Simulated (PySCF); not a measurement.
# C₄MnN₄Se₄ (-2): ligand-field states, spin distribution, part 2 of 2

PySCF 2.14.0. Atoms count from 0. The steps go on from the part before.

## 6. Ligand-field states: state-averaged CASSCF (avg hs) in water

Job settings and geometry (Å):

```
{"job": {"kind": "lf", "basis": {"metal": "x2c-TZVPall", "ligand": "x2c-SVPall"}, "nevpt": true, "solvent": "water", "avg": "hs"}, "charge": -2, "metal": "Mn", "open_shell": "d5"}
Mn     0.000000     0.000000     0.000000
N      1.188999     1.190537     1.190537
C      1.853295     1.878399     1.878399
Se     2.849489     2.912068     2.912068
N      1.190318    -1.190318    -1.190318
C      1.870381    -1.870381    -1.870381
Se     2.891833    -2.891833    -2.891833
N     -1.190537    -1.188999     1.190537
C     -1.878399    -1.853295     1.878399
Se    -2.912068    -2.849489     2.912068
N     -1.190537     1.190537    -1.188999
C     -1.878399     1.878399    -1.853295
Se    -2.912068     2.912068    -2.849489
```

Method: state-averaged CASSCF of the metal d shell, SC-NEVPT2 on the averaged canonical orbitals, state-interaction spin-orbit coupling.

Output:

```text
basis functions 288, electrons 215, active (5e, 5o)
stage 1: DIIS on the effective Fock matrix, level shift 0.30
cycle   1  E = -11231.7280301039  dE = -1.123e+04  max|g| = 2.709e+00
cycle   2  E = -11235.8581967119  dE = -4.130e+00  max|g| = 1.604e+00
cycle   3  E = -11237.2616061345  dE = -1.403e+00  max|g| = 9.584e-01
cycle   4  E = -11237.5944128606  dE = -3.328e-01  max|g| = 1.410e-01
cycle   5  E = -11237.6112470929  dE = -1.683e-02  max|g| = 2.098e-01
cycle   6  E = -11237.6482479413  dE = -3.700e-02  max|g| = 1.082e-01
cycle   7  E = -11237.5390878974  dE =  1.092e-01  max|g| = 3.594e-01
cycle   8  E = -11237.0947934007  dE =  4.443e-01  max|g| = 6.418e-01
cycle   9  E = -11236.4522820558  dE =  6.425e-01  max|g| = 7.828e-01
cycle  10  E = -11235.5689072145  dE =  8.834e-01  max|g| = 1.230e+00
cycle  11  E = -11233.7212350558  dE =  1.848e+00  max|g| = 1.834e+00
cycle  12  E = -11231.5434006815  dE =  2.178e+00  max|g| = 2.068e+00
cycle  13  E = -11230.0345077708  dE =  1.509e+00  max|g| = 2.147e+00
cycle  14  E = -11229.9748886203  dE =  5.962e-02  max|g| = 2.345e+00
cycle  15  E = -11230.2397077743  dE = -2.648e-01  max|g| = 2.217e+00
stage 2: quasi-Newton rotations from the point of smallest gradient
cycle  17  E = -11237.6820359215  dE = -3.379e-02  max|g| = 6.738e-02
cycle  18  E = -11237.6850346827  dE = -2.999e-03  max|g| = 1.801e-02
cycle  19  E = -11237.6852960500  dE = -2.614e-04  max|g| = 2.364e-03
cycle  20  E = -11237.6853143706  dE = -1.832e-05  max|g| = 1.131e-03
cycle  21  E = -11237.6853180800  dE = -3.709e-06  max|g| = 4.342e-04
cycle  22  E = -11237.6853186285  dE = -5.485e-07  max|g| = 1.080e-04
cycle  23  E = -11237.6853186646  dE = -3.609e-08  max|g| = 5.285e-05
cycle  24  E = -11237.6853186690  dE = -4.378e-09  max|g| = 5.717e-06
converged average energy = -11237.6853186690

 mult deg   label        CASSCF/cm-1   NEVPT2/cm-1
   6   1   6A1                 0.0           0.0
   4   2   4E              28797.0       24284.3
   4   1   4A2             28799.8       24287.9
   4   1   4A1             30413.2       26529.6
   4   2   4E              30415.0       26532.5
   4   1   4A1             30800.1       27108.7
   4   2   4E              31046.7       27355.5
   4   2   4E              37604.1       31448.1
   4   1   4A1             37609.3       31454.6
   4   2   4E              38596.7       32672.8
   4   1   4A2             37758.3       32731.0
   4   2   4E              37763.0       32739.5
   2   2   2E              40926.6       35031.8
   2   1   2A1             40932.4       35039.8
   2   1   2A2             42268.5       37012.6
   2   2   2E              42547.0       37570.7
   2   1   2A2             42549.1       37573.4
   2   1   2A1             43280.7       38430.8
   2   2   2E              43285.1       38437.2
   2   2   2E              43708.8       39045.9
   2   1   2A1             43977.1       39615.3
   2   2   2E              47325.5       40263.0
   2   1   2A1             47327.4       40263.6
   2   2   2E              49150.3       41389.4
   2   1   2A2             50646.3       43174.2
   2   2   2E              50647.0       43175.8
   4   1   4A2             51818.7       43682.0
   4   1   4A2             52031.0       43855.0
   4   2   4E              52040.8       43873.1
   2   2   2E              52162.3       44719.1
   2   1   2A1             52163.0       44719.1
   2   1   2A2             52066.1       44959.2
   4   1   4A1             52826.5       44969.6
   4   2   4E              52831.0       44978.5
   2   2   2E              53774.2       46506.2
   2   1   2A2             53777.5       46510.3
   2   2   2E              54564.5       47091.2
   2   1   2A1             55398.9       47311.5
   2   1   2A2             54952.3       48035.7
   2   2   2E              54959.2       48045.6
   2   1   2A1             56356.2       49110.4
   2   2   2E              56360.5       49111.8
   2   2   2E              56963.8       49462.1
   2   1   2A2             56966.4       49465.2
   2   2   2E              57040.0       49614.4
   2   1   2A1             58486.8       51058.7
   2   2   2E              58496.3       51069.5
   2   2   2E              59761.6       51123.3
   2   1   2A1             59766.2       51126.3
   2   1   2A2             60601.5       51512.7
   2   2   2E              60603.0       51513.7
   2   1   2A2             60753.8       51988.9
   2   1   2A1             66113.9       54970.8
   2   2   2E              73670.9       61558.1
   2   2   2E              74212.2       62298.5
   2   1   2A1             74211.9       62298.9
   2   2   2E              81095.6       68221.1
   2   2   2E              81292.2       68542.4
   2   1   2A2             81294.6       68545.1
   2   1   2A1             81559.2       68853.0

spin-orbit levels / cm-1
      0.00  x6  6A1 1.00
  24255.62  x2  4E 0.73 4A2 0.27
  24263.62  x2  4E 0.89 4A2 0.11
  24265.17  x2  4A2 0.51 4E 0.48
  24290.99  x2  4E 0.72 4A2 0.28
  24298.57  x2  4E 0.66 4A2 0.34
  24299.17  x2  4E 0.51 4A2 0.48
  26492.74  x2  4A1 0.52 4E 0.48
  26494.90  x2  4E 0.58 4A1 0.42
  26495.58  x2  4E 0.90 4A1 0.10
  26552.60  x2  4A1 0.58 4E 0.42
  26554.16  x2  4E 0.94 4A1 0.06
  26583.90  x2  4E 0.68 4A1 0.32
  27106.59  x2  4A1 1.00
  27106.62  x2  4A1 1.00
  27351.60  x2  4E 1.00
  27354.33  x2  4E 1.00
  27354.36  x2  4E 1.00
  27356.32  x2  4E 1.00
  31260.00  x2  4E 0.68 4A1 0.31
  31314.95  x2  4E 0.92 4E 0.03
  31320.77  x2  4A1 0.59 4E 0.35 4E 0.03
  31445.24  x2  4E 0.58 4A1 0.34 4A2 0.05
  31445.87  x2  4E 0.63 4A1 0.30 4E 0.07
  31530.81  x2  4E 0.64 4A1 0.33
  32327.16  x2  4E 0.55 4E 0.29 4A2 0.15
  32451.68  x2  4E 0.59 4E 0.23 4A2 0.16
  32453.80  x2  4E 0.59 4E 0.27 4A2 0.11
```

Run time: 2 min. Hardware: 1 thread of Arm Neoverse V2, shared host; peak memory 1.5 GiB.

From this job:

```csv
quantity,value
spin-orbit constant ζ,314 cm⁻¹
```

Powder susceptibility:

```csv
T (K),χT (cm³ K/mol),μ(eff)
2,4.386,5.92
20,4.386,5.92
100,4.386,5.92
300,4.386,5.92
```

## 7. Ligand field across the series

From the NEVPT2 states (cm⁻¹; the spread is that of the fitted one-electron ligand-field levels):

```csv
step,setting,ground state,next state,orbital spread,Racah B,ζ,"μ(eff), 300 K"
3,as given,6A1,4E at 23776,3731,842,304,5.92
6,avg hs,6A1,4E at 24284,3564,848,314,5.92
```

## 8. Results

The summary covers parts 1 to 2.

```
                                                         quantity                 value
                                                      point group                   C3v
                             rotational constants (main isotopes)  0.09, 0.09, 0.09 GHz
   spin-orbit constant ζ (step 3, state-averaged CASSCF in water)              304 cm⁻¹
ground multiplicity, μ(eff) at 300 K (step 3, 4 donors at 2.06 Å)            6, 5.92 μB
ground multiplicity, μ(eff) at 300 K (step 6, 4 donors at 2.06 Å)            6, 5.92 μB
```

**Reading.** Relaxing lowered the energy by 0.099 eV in 5 steps; the close pair that moved most is Mn0–N4, from 2.102 to 2.062 Å. No frequency check was run at this level, so the end point may be a saddle. In step 3, χT goes from 4.39 at 2 K to 4.39 cm³ K/mol at 300 K: nearly flat, so one level governs the whole range.
